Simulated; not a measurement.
# B2Te: a trial structure relaxed

Where does B2Te go from the start given, random cell with space group C222_1 (No. 20)?

Method: DFT PBE, scalar-relativistic, plane waves, PAW.

## (1) The system as given

Symmetry: C222_1, No. 20, orthorhombic system. Conventional cell: a = 6.187 Å, b = 7.051 Å, c = 5.162 Å, α = 90.00°, β = 90.00°, γ = 90.00°. Around B (site symmetry 1) lie 1 B at 1.62 Å. Te (site symmetry 2) has 6 B at 2.30 to 2.66 Å as nearest neighbours.

As a file:

```
B Te
1.0
     3.09366   -3.52532    0.00000
     3.09366    3.52532    0.00000
     0.00000    0.00000    5.16195
B Te
4 2
Direct
  0.14953 0.64953 0.64953
  0.64953 0.14953 0.35047
  0.85047 0.35047 0.14953
  0.35047 0.85047 0.85047
  0.69576 0.69576 0.50000
  0.30424 0.30424 0.00000
```

## (2) Coarse relaxation

File input.yaml:

```yaml
crystal:
  lattice:
    - [3.0936640782, -3.5253187225, 0.0]
    - [3.0936640782, 3.5253187225, 0.0]
    - [0.0, 0.0, 5.1619525554]
  atoms:
    - { symbol: B, position: [0.1495278208, 0.6495278208, 0.6495278208] }
    - { symbol: B, position: [0.6495278208, 0.1495278208, 0.3504721792] }
    - { symbol: B, position: [0.8504721792, 0.3504721792, 0.1495278208] }
    - { symbol: B, position: [0.3504721792, 0.8504721792, 0.8504721792] }
    - { symbol: Te, position: [0.6957552136, 0.6957552136, 0.5] }
    - { symbol: Te, position: [0.3042447864, 0.3042447864, 0.0] }
basis:
  ecutwfc: 420
kpoints:
  mp_grid: { grid: [4, 4, 4] }
hamiltonian:
  xc: pbe
scf:
  occupations: { method: gaussian, width: 0.1 }
  lower_state_search: "off"
output:
  forces: true
  stress: true
  eigenvalues: true
relax:
  adjacent_minimum: "off"
  f_tol: 0.04
  max_steps: 70
  cell: { stress_tol: 0.4 }
```

The run is started by

```
dft run input.yaml --threads 1 --pin off --max-ram 2560MiB --backend cpu --events-out ev --progress --plain --runs-dir out
```

Standard output:

```text
Warning: RAYON_NUM_THREADS=1 ignored (pool sized by the plan → 1); use --threads N
Engine: dft, x86_64-unknown-linux-gnu
Pseudopotentials: kind: paw
Pseudopotential: B, paw, valence charge 3, recommended cutoff 420 eV (normal), B.paw
Pseudopotential: Te, paw, valence charge 16, recommended cutoff 420 eV (normal), Te.paw
Functional definition: PBE
  parameter kappa = 0.804
  parameter beta = 0.06672455060314922
  exchange = pbe_x(kappa = kappa, mu = beta*pi^2/3)
  correlation = pbe_c(beta = beta)
Crystal: 6 atoms, lattice volume = 112.594 Å³
Basis set: ecut = 420 eV, 2197 PW (Γ), exchange–correlation on 64×64×72 points (8 copies of the dense FFT grid, shifted against one another)
Bands: 28, of which v1, the nominal top of the filled ones, is band 22 counted from 1 (21 counted from 0)
Symmetry: 4 space group operations
Space group: C2221 (ITA 20), of the structure as read, at distance tolerance 4.8e-5 Å
k-points: 21 of 64 (time reversal used)
Non-local potential: B, projectors of the file, l = 0: 2, l = 1: 2, l = 2: 1
Non-local potential: Te, projectors of the file, l = 0: 2, l = 1: 2, l = 2: 2, l = 3: 2
PAW form: soft (Blöchl's): semilocal exchange-correlation on the pseudo side does not see the compensation charge
PAW one-centre angular grid: B, 110 points (default); XC on 64 Gauss nodes
PAW one-centre angular grid: Te, 590 points (default); XC on 64 Gauss nodes
Initial density: superposition of atomic densities (neutral atoms: chi_scale 0, normalization atom), corrected by the library's trained network
Initial wavefunctions: pseudopotential atomic-orbital guess
Functional: x = pbe(κ = 0.804, μ = 0.2195149727645171), c = pbe(β = 0.06672455060314922)
SCF iter   1: F=—  HF=-14574.581575 eV  |F-HF|=—  |Δ(HF+E_count)|=         —  Δρ=5.77e-3  dr2=4.48e-2  ethr=1.77e-3  ⟨swp⟩=6.4  Hψ=2799  notcnv=0
preconditioner: auto → LDOS  [metal: Δε(μ)=0.054 eV  Ē_g=7.874 eV  σ=0.100 eV  W_gap=0.29  n_scr=22 (ndim 8)  ℏωp=17.1 eV  f_vac=0.019  D(μ)=4.28/eV (n_scr^D=28)  β→1.0]
SCF iter   2: F=—  HF=-14574.576578 eV  |F-HF|=—  |Δ(HF+E_count)|=   5.00e-3  Δρ=2.78e-3  dr2=9.03e-3  ethr=1.02e-4  ⟨swp⟩=2.0  Hψ=1317  notcnv=0  defer=17
SCF iter   3: F=—  HF=-14574.574460 eV  |F-HF|=—  |Δ(HF+E_count)|=   2.12e-3  Δρ=1.33e-3  dr2=2.48e-3  ethr=2.05e-5  ⟨swp⟩=2.0  Hψ=1034  notcnv=0  defer=17
SCF iter   4: F=—  HF=-14574.573776 eV  |F-HF|=—  |Δ(HF+E_count)|=   6.84e-4  Δρ=4.94e-4  dr2=3.81e-4  ethr=5.63e-6  ⟨swp⟩=2.0  Hψ=1019  notcnv=0  defer=17
SCF iter   5: F=—  HF=-14574.573688 eV  |F-HF|=—  |Δ(HF+E_count)|=   8.76e-5  Δρ=1.26e-4  dr2=2.26e-5  ethr=8.67e-7  ⟨swp⟩=2.0  Hψ=759  notcnv=0  defer=17
SCF iter   6: F=—  HF=-14574.573670 eV  |F-HF|=—  |Δ(HF+E_count)|=   1.84e-5  Δρ=2.50e-5  dr2=9.79e-7  ethr=5.13e-8  ⟨swp⟩=2.9  Hψ=1036  notcnv=0  defer=17
SCF iter   7: F=-14574.573670 eV  HF=-14574.573670 eV  |F-HF|=5.23e-9  |Δ(HF+E_count)|=   7.48e-8  Δρ=5.17e-6  dr2=3.15e-8  ethr=2.27e-10  ⟨swp⟩=7.2  Hψ=2800  notcnv=0
SCF 1 converged in 7 iterations: F = -14574.573670 eV  dr2 = 3.15e-8
relax step   1: F+E_penalty+E_count = -14574.57366985 eV  Δ(F+E_penalty+E_count) = +0.000e0 eV  max|allowed force component| = 5.955e-1 eV/Å  Δτ_max = 0.0000 Å  P = -1.760 GPa  Ω = 112.594 Å³  (7 SCF iters, dr2 threshold 1.00e-7 eV, accepted)
[... from here on, the SCF cycles and remarks between the steps are left out ...]
relax step   2: F+E_penalty+E_count = -14574.93685381 eV  Δ(F+E_penalty+E_count) = -3.632e-1 eV  max|allowed force component| = 6.413e-1 eV/Å  Δτ_max = 0.0908 Å  P = -1.295 GPa  Ω = 112.626 Å³  energy of the carried Pulay correction = -1.729e-5 eV  (6 SCF iters, dr2 threshold 6.00e-7 eV, accepted)
relax step   3: F+E_penalty+E_count = -14575.25017664 eV  Δ(F+E_penalty+E_count) = -3.133e-1 eV  max|allowed force component| = 1.057e0 eV/Å  Δτ_max = 0.1711 Å  P = -1.210 GPa  Ω = 111.791 Å³  energy of the carried Pulay correction = +4.304e-4 eV  (7 SCF iters, dr2 threshold 6.00e-7 eV, accepted)
relax step   4: F+E_penalty+E_count = -14575.61121157 eV  Δ(F+E_penalty+E_count) = -3.610e-1 eV  max|allowed force component| = 7.263e-1 eV/Å  Δτ_max = 0.1494 Å  P = +1.183 GPa  Ω = 111.281 Å³  energy of the carried Pulay correction = +7.056e-4 eV  (7 SCF iters, dr2 threshold 6.00e-7 eV, accepted)
relax step   5: F+E_penalty+E_count = -14575.78158605 eV  Δ(F+E_penalty+E_count) = -1.704e-1 eV  max|allowed force component| = 1.216e0 eV/Å  Δτ_max = 0.0665 Å  P = -1.932 GPa  Ω = 110.537 Å³  energy of the carried Pulay correction = +1.109e-3 eV  (7 SCF iters, dr2 threshold 6.00e-7 eV, accepted)
relax step   6: F+E_penalty+E_count = -14576.07435095 eV  Δ(F+E_penalty+E_count) = -2.928e-1 eV  max|allowed force component| = 2.088e-1 eV/Å  Δτ_max = 0.0408 Å  P = -1.289 GPa  Ω = 106.398 Å³  energy of the carried Pulay correction = +3.403e-3 eV  (7 SCF iters, dr2 threshold 6.00e-7 eV, accepted)
relax step   7: F+E_penalty+E_count = -14576.32812021 eV  Δ(F+E_penalty+E_count) = -2.538e-1 eV  max|allowed force component| = 3.944e-1 eV/Å  Δτ_max = 0.0822 Å  P = +0.114 GPa  Ω = 101.407 Å³  energy of the carried Pulay correction = +6.287e-3 eV  (7 SCF iters, dr2 threshold 6.00e-7 eV, accepted)
relax step   8: F+E_penalty+E_count = -14576.65259327 eV  Δ(F+E_penalty+E_count) = -3.245e-1 eV  max|allowed force component| = 4.554e-1 eV/Å  Δτ_max = 0.1001 Å  P = +1.101 GPa  Ω = 98.393 Å³  energy of the carried Pulay correction = +8.096e-3 eV  (7 SCF iters, dr2 threshold 6.00e-7 eV, accepted)
relax step   9: F+E_penalty+E_count = -14576.78377177 eV  Δ(F+E_penalty+E_count) = -1.312e-1 eV  max|allowed force component| = 2.730e-1 eV/Å  Δτ_max = 0.0923 Å  P = -0.350 GPa  Ω = 98.496 Å³  energy of the carried Pulay correction = +8.034e-3 eV  (6 SCF iters, dr2 threshold 6.00e-7 eV, accepted)
relax step  10: F+E_penalty+E_count = -14576.79582482 eV  Δ(F+E_penalty+E_count) = -1.205e-2 eV  max|allowed force component| = 1.465e-1 eV/Å  Δτ_max = 0.0368 Å  P = +2.762 GPa  Ω = 99.324 Å³  energy of the carried Pulay correction = +7.532e-3 eV  (6 SCF iters, dr2 threshold 6.00e-7 eV, accepted)
relax step  11: F+E_penalty+E_count = -14576.83233315 eV  Δ(F+E_penalty+E_count) = -3.651e-2 eV  max|allowed force component| = 2.582e-1 eV/Å  Δτ_max = 0.0189 Å  P = -0.071 GPa  Ω = 100.737 Å³  energy of the carried Pulay correction = +6.685e-3 eV  (6 SCF iters, dr2 threshold 6.00e-7 eV, accepted)
relax step  12: F+E_penalty+E_count = -14576.83070252 eV  Δ(F+E_penalty+E_count) = +1.631e-3 eV  max|allowed force component| = 3.263e-1 eV/Å  Δτ_max = 0.0138 Å  P = -0.697 GPa  Ω = 101.108 Å³  energy of the carried Pulay correction = +6.465e-3 eV  (5 SCF iters, dr2 threshold 6.00e-7 eV, rejected (line search))
relax step  13: F+E_penalty+E_count = -14576.83582355 eV  Δ(F+E_penalty+E_count) = -3.490e-3 eV  max|allowed force component| = 2.898e-2 eV/Å  Δτ_max = 0.0044 Å  P = -0.074 GPa  Ω = 100.640 Å³  energy of the carried Pulay correction = +6.743e-3 eV  (6 SCF iters, accepted)
relax step  14: F+E_penalty+E_count = -14577.08580687 eV  Δ(F+E_penalty+E_count) = -2.500e-1 eV  max|allowed force component| = 1.323e-1 eV/Å  Δτ_max = 0.0000 Å  P = +2.470 GPa  Ω = 100.640 Å³  stress off target by 6.94e0 GPa  SCF on the basis re-selected at this cell (its energy is not comparable with the rows above)  (6 SCF iters)
relax step  15: F+E_penalty+E_count = -14577.15197403 eV  Δ(F+E_penalty+E_count) = -6.617e-2 eV  max|allowed force component| = 4.384e-2 eV/Å  Δτ_max = 0.0093 Å  P = +1.164 GPa  Ω = 101.569 Å³  energy of the carried Pulay correction = -6.481e-4 eV  (5 SCF iters, dr2 threshold 6.00e-7 eV, accepted)
relax step  16: F+E_penalty+E_count = -14577.18303445 eV  Δ(F+E_penalty+E_count) = -3.106e-2 eV  max|allowed force component| = 9.109e-2 eV/Å  Δτ_max = 0.0109 Å  P = -0.031 GPa  Ω = 102.434 Å³  energy of the carried Pulay correction = -1.296e-3 eV  (5 SCF iters, dr2 threshold 6.00e-7 eV, accepted)
relax step  17: F+E_penalty+E_count = -14577.18970155 eV  Δ(F+E_penalty+E_count) = -6.667e-3 eV  max|allowed force component| = 4.609e-2 eV/Å  Δτ_max = 0.0006 Å  P = -0.498 GPa  Ω = 103.399 Å³  energy of the carried Pulay correction = -1.951e-3 eV  (5 SCF iters, dr2 threshold 6.00e-7 eV, accepted)
relax step  18: F+E_penalty+E_count = -14577.20028537 eV  Δ(F+E_penalty+E_count) = -1.058e-2 eV  max|allowed force component| = 1.384e-2 eV/Å  Δτ_max = 0.0007 Å  P = -0.272 GPa  Ω = 103.583 Å³  energy of the carried Pulay correction = -2.160e-3 eV  (6 SCF iters, dr2 threshold 6.00e-7 eV, accepted)
relax step  19: F+E_penalty+E_count = -14577.20873222 eV  Δ(F+E_penalty+E_count) = -8.447e-3 eV  max|allowed force component| = 5.736e-2 eV/Å  Δτ_max = 0.0022 Å  P = -0.103 GPa  Ω = 103.918 Å³  energy of the carried Pulay correction = -2.481e-3 eV  (6 SCF iters, dr2 threshold 6.00e-7 eV, accepted)
relax step  20: F+E_penalty+E_count = -14577.21056254 eV  Δ(F+E_penalty+E_count) = -1.830e-3 eV  max|allowed force component| = 1.495e-2 eV/Å  Δτ_max = 0.0051 Å  P = +0.038 GPa  Ω = 104.109 Å³  energy of the carried Pulay correction = -2.625e-3 eV  (5 SCF iters, dr2 threshold 6.00e-7 eV, accepted)
relax step  21: F+E_penalty+E_count = -14577.21225223 eV  Δ(F+E_penalty+E_count) = -1.690e-3 eV  max|allowed force component| = 4.466e-2 eV/Å  Δτ_max = 0.0217 Å  P = +0.037 GPa  Ω = 104.286 Å³  energy of the carried Pulay correction = -2.736e-3 eV  (7 SCF iters, accepted)
relax step  22: F+E_penalty+E_count = -14577.24178439 eV  Δ(F+E_penalty+E_count) = -2.953e-2 eV  max|allowed force component| = 1.804e-1 eV/Å  Δτ_max = 0.0858 Å  P = -0.093 GPa  Ω = 104.421 Å³  energy of the carried Pulay correction = -2.852e-3 eV  (7 SCF iters, dr2 threshold 1.25e-7 eV, accepted)
relax step  23: F+E_penalty+E_count = -14577.51294437 eV  Δ(F+E_penalty+E_count) = -2.712e-1 eV  max|allowed force component| = 6.706e-1 eV/Å  Δτ_max = 0.2000 Å  P = -0.864 GPa  Ω = 104.232 Å³  energy of the carried Pulay correction = -2.820e-3 eV  (7 SCF iters, dr2 threshold 6.00e-7 eV, accepted)
relax step  24: F+E_penalty+E_count = -14578.28200330 eV  Δ(F+E_penalty+E_count) = -7.691e-1 eV  max|allowed force component| = 1.142e0 eV/Å  Δτ_max = 0.1948 Å  P = -1.115 GPa  Ω = 101.333 Å³  energy of the carried Pulay correction = -1.101e-3 eV  (7 SCF iters, dr2 threshold 6.00e-7 eV, accepted)
relax step  25: F+E_penalty+E_count = -14579.32751260 eV  Δ(F+E_penalty+E_count) = -1.046e0 eV  max|allowed force component| = 1.591e0 eV/Å  Δτ_max = 0.1950 Å  P = -1.917 GPa  Ω = 98.791 Å³  energy of the carried Pulay correction = +4.895e-4 eV  (7 SCF iters, dr2 threshold 6.00e-7 eV, accepted)
relax step  26: F+E_penalty+E_count = -14580.43850511 eV  Δ(F+E_penalty+E_count) = -1.111e0 eV  max|allowed force component| = 1.464e0 eV/Å  Δτ_max = 0.1959 Å  P = -2.062 GPa  Ω = 96.384 Å³  energy of the carried Pulay correction = +2.070e-3 eV  (7 SCF iters, dr2 threshold 6.00e-7 eV, accepted)
relax step  27: F+E_penalty+E_count = -14581.11921454 eV  Δ(F+E_penalty+E_count) = -6.807e-1 eV  max|allowed force component| = 6.432e-1 eV/Å  Δτ_max = 0.1950 Å  P = -0.478 GPa  Ω = 94.921 Å³  energy of the carried Pulay correction = +3.158e-3 eV  (7 SCF iters, dr2 threshold 6.00e-7 eV, accepted)
relax step  28: F+E_penalty+E_count = -14581.05689514 eV  Δ(F+E_penalty+E_count) = +6.232e-2 eV  max|allowed force component| = 8.853e-1 eV/Å  Δτ_max = 0.1743 Å  P = -4.297 GPa  Ω = 99.016 Å³  energy of the carried Pulay correction = +4.040e-4 eV  (7 SCF iters, dr2 threshold 6.00e-7 eV, rejected (line search))
relax step  29: F+E_penalty+E_count = -14581.25211111 eV  Δ(F+E_penalty+E_count) = -1.329e-1 eV  max|allowed force component| = 4.184e-1 eV/Å  Δτ_max = 0.0413 Å  P = -0.766 GPa  Ω = 95.006 Å³  energy of the carried Pulay correction = +3.141e-3 eV  (8 SCF iters, accepted)
relax step  30: F+E_penalty+E_count = -14581.32387739 eV  Δ(F+E_penalty+E_count) = -7.177e-2 eV  max|allowed force component| = 1.063e-1 eV/Å  Δτ_max = 0.0502 Å  P = -0.357 GPa  Ω = 94.473 Å³  energy of the carried Pulay correction = +3.536e-3 eV  (6 SCF iters, dr2 threshold 6.00e-7 eV, accepted)
relax step  31: F+E_penalty+E_count = -14581.33329387 eV  Δ(F+E_penalty+E_count) = -9.416e-3 eV  max|allowed force component| = 1.537e-2 eV/Å  Δτ_max = 0.0244 Å  P = -0.067 GPa  Ω = 94.142 Å³  energy of the carried Pulay correction = +3.777e-3 eV  (5 SCF iters, dr2 threshold 6.00e-7 eV, accepted)
relax step  32: F+E_penalty+E_count = -14581.34051992 eV  Δ(F+E_penalty+E_count) = -7.226e-3 eV  max|allowed force component| = 1.615e-2 eV/Å  Δτ_max = 0.0000 Å  P = +0.016 GPa  Ω = 94.142 Å³  stress off target by 2.34e-1 GPa  SCF on the basis re-selected at this cell (its energy is not comparable with the rows above)  (4 SCF iters)
basis re-selected at this cell: Δ(F+E_penalty+E_count) = -7.226e-3 eV, ΔP = +0.083 GPa vs the last step (what re-selecting the basis moved, of the pressure what is left beyond the Pulay correction that the steps carried, after the strain that the cell walked since its last selection, with what the two solves' SCF thresholds leave and, on support functions, any second-order correction that the steps lacked; it is no measure of the basis error at this ecutwfc). The dense FFT grid was sized anew with the basis: this SCF ran on 32×32×32 points, the steps before it on 36×36×30, so part of this shift can come from that change (see relax.cell in the input reference). This SCF's stress stands 2.34e-1 GPa from its target on what of the cell is left free (relax.cell.stress_tol is 4.00e-1 GPa) and its largest allowed force component is 1.62e-2 eV/Å (relax.f_tol is 4.00e-2 eV/Å): within both
SCF converged after 4 iterations
Free energy (F): -14581.340520 eV
Harris-Foulkes:  -14581.340520 eV  (|F-HF|=1.58e-8)
Internal energy: -14581.340520 eV  (E = F + TS)
E sigma→0 (E₀):  -14581.340520 eV
Fermi energy:    9.502962 eV
--- Per-component energies (eV) ---
  E_band       = -471.281884
  E_kinetic    = 546.961781
  E_local      = -2626.773248  (includes V_loc(G=0)·N_el)
  E_nonlocal   = -571.101033
  E_hartree    = 1655.141924
  E_xc         = -374.545633
  E_vxc        = -357.642422  (∫ρ·V_xc dr)
  E_paw        = -9640.558521  (= ΣΔE_a)
  E_vpaw       = -773.009366  (= ΣTr[D̂ρ^β])
  E_aug_tail   = -0.000373  (compensation charges beyond the density's cutoff)
  E_ewald      = -3570.465418
  E_smearing   = -0.000000  (= −TS)
  E_closure    = 0.000000  (closes the sum)
  Σ components = -14581.340520   (vs F -14581.340520, Δ=0.00e0)
--- Forces (eV/Å), atoms counted from 1 ---
  atom   1  B      0.01274297     0.01615188    -0.01049449
  atom   2  B      0.01274297    -0.01615188     0.01049449
  atom   3  B     -0.01274297    -0.01615188    -0.01049449
  atom   4  B     -0.01274297     0.01615188     0.01049449
  atom   5  Te    -0.00522133     0.00000000     0.00000000
  atom   6  Te     0.00522133    -0.00000000     0.00000000
  max |Σ_I F_I| component: 1.53e-16 eV/Å
--- Stress (GPa, compression-positive) ---
       -0.114780       0.000000      -0.000000
        0.000000      -0.072659       0.000000
       -0.000000       0.000000       0.234023
  P = ⅓ Tr σ = 0.0155 GPa (0.155 kbar)
--- Band table (eV; the first three rows and the last of 21) ---
  k-point 0: bands = ["-27.9722", "-27.9597", "-27.9555", "-27.9537", "-27.9498", "-27.9438", "-27.9433", "-27.9339", "-27.9323", "-27.9321", "-4.9490", "-1.4497", "2.1936", "2.2376", "2.7087", "3.0579", "5.6089", "5.8339", "5.8782", "7.4577", "7.5483", "7.5743", "11.4939", "11.5373", "11.6550", "11.9491", "13.6278", "14.0225"]
[... 3 lines left out ...]
--- Relaxed structure (30 steps of the walk, 28 accepted, 2 SCFs on fresh bases) ---
  F+E_penalty+E_count = -14581.34051992 eV   max|allowed force component| = 1.615e-2 eV/Å   (the final SCF, on the basis selected at the relaxed cell)
  cell:  # Å, volume = 94.1424 Å³
    - [4.018876236387524, -2.5684667534175216, 0.0]
    - [4.018876236387524, 2.5684667534175216, 0.0]
    - [0.0, 0.0, 4.560125285091963]
  atoms:
    - { symbol: B, position: [0.014088852371491656, 0.8036985260158647, 0.8510970699296083] }
    - { symbol: B, position: [0.8036985260158644, 0.014088852371491767, 0.14890293007039193] }
    - { symbol: B, position: [0.9859111476285081, 0.19630147398413572, 0.35109706992960804] }
    - { symbol: B, position: [0.19630147398413572, 0.9859111476285081, 0.6489029300703919] }
    - { symbol: Te, position: [0.7092446455323073, 0.7092446455323073, 0.5] }
    - { symbol: Te, position: [0.29075535446769285, 0.29075535446769285, -4.410781652453851e-19] }
```

Run time: 4.4 min. Hardware: 1 thread of Intel Xeon Platinum 8259CL at 2.50GHz (Skylake/Cascade Lake), shared host; peak memory 0.42 GiB.

Step by step:

| step | energy from step 1 (eV/cell) | largest force component (eV/Å) | pressure (GPa) | volume (Å³) |
| --- | --- | --- | --- | --- |
| 1 | 0.0000 | 0.5955 | -1.76 | 112.59 |
| 2 | -0.3632 | 0.6413 | -1.30 | 112.63 |
| 3 | -0.6765 | 1.0566 | -1.21 | 111.79 |
| 4 | -1.0375 | 0.7263 | 1.18 | 111.28 |
| 5 | -1.2079 | 1.2165 | -1.93 | 110.54 |
| 6 | -1.5007 | 0.2088 | -1.29 | 106.40 |
| 7 | -1.7545 | 0.3944 | 0.11 | 101.41 |
| 8 | -2.0789 | 0.4554 | 1.10 | 98.39 |
| 9 | -2.2101 | 0.2730 | -0.35 | 98.50 |
| 10 | -2.2222 | 0.1465 | 2.76 | 99.32 |
| 11 | -2.2587 | 0.2582 | -0.07 | 100.74 |
| 12 | -2.2570 | 0.3263 | -0.70 | 101.11 |
| 13 | -2.2622 | 0.0290 | -0.07 | 100.64 |
| 14 | -2.5121 | 0.1323 | 2.47 | 100.64 |
| 15 | -2.5783 | 0.0438 | 1.16 | 101.57 |
| 16 | -2.6094 | 0.0911 | -0.03 | 102.43 |
| 17 | -2.6160 | 0.0461 | -0.50 | 103.40 |
| 18 | -2.6266 | 0.0138 | -0.27 | 103.58 |
| 19 | -2.6351 | 0.0574 | -0.10 | 103.92 |
| 20 | -2.6369 | 0.0149 | 0.04 | 104.11 |
| 21 | -2.6386 | 0.0447 | 0.04 | 104.29 |
| 22 | -2.6681 | 0.1804 | -0.09 | 104.42 |
| 23 | -2.9393 | 0.6706 | -0.86 | 104.23 |
| 24 | -3.7083 | 1.1421 | -1.11 | 101.33 |
| 25 | -4.7538 | 1.5911 | -1.92 | 98.79 |
| 26 | -5.8648 | 1.4643 | -2.06 | 96.38 |
| 27 | -6.5455 | 0.6432 | -0.48 | 94.92 |
| 28 | -6.4832 | 0.8853 | -4.30 | 99.02 |
| 29 | -6.6784 | 0.4184 | -0.77 | 95.01 |
| 30 | -6.7502 | 0.1063 | -0.36 | 94.47 |
| 31 | -6.7596 | 0.0154 | -0.07 | 94.14 |
| 32 | -6.7668 | 0.0162 | 0.02 | 94.14 |

Step 1 is the start. Steps 14, 32 each repeat the geometry before them on a plane-wave basis chosen anew, so the energy can jump there without any move. Steps 12, 28 were tried and not accepted.

Lengths and angles in the start's conventional setting:

|  | before | after | change |
| --- | --- | --- | --- |
| a (Å) | 6.187 | 8.038 | +29.9 % |
| b (Å) | 7.051 | 5.137 | -27.1 % |
| c (Å) | 5.162 | 4.560 | -11.7 % |
| volume (Å³/atom) | 18.77 | 15.69 | -16.4 % |
| shortest distance (Å) | 1.619 | 1.731 | +6.9 % |
| space group (0.01 Å) | C222_1 | C222_1 | same |

The run keeps the 4 symmetry operations of the start, so it could not have lowered the symmetry.

(Continued in part 2 of 2.)
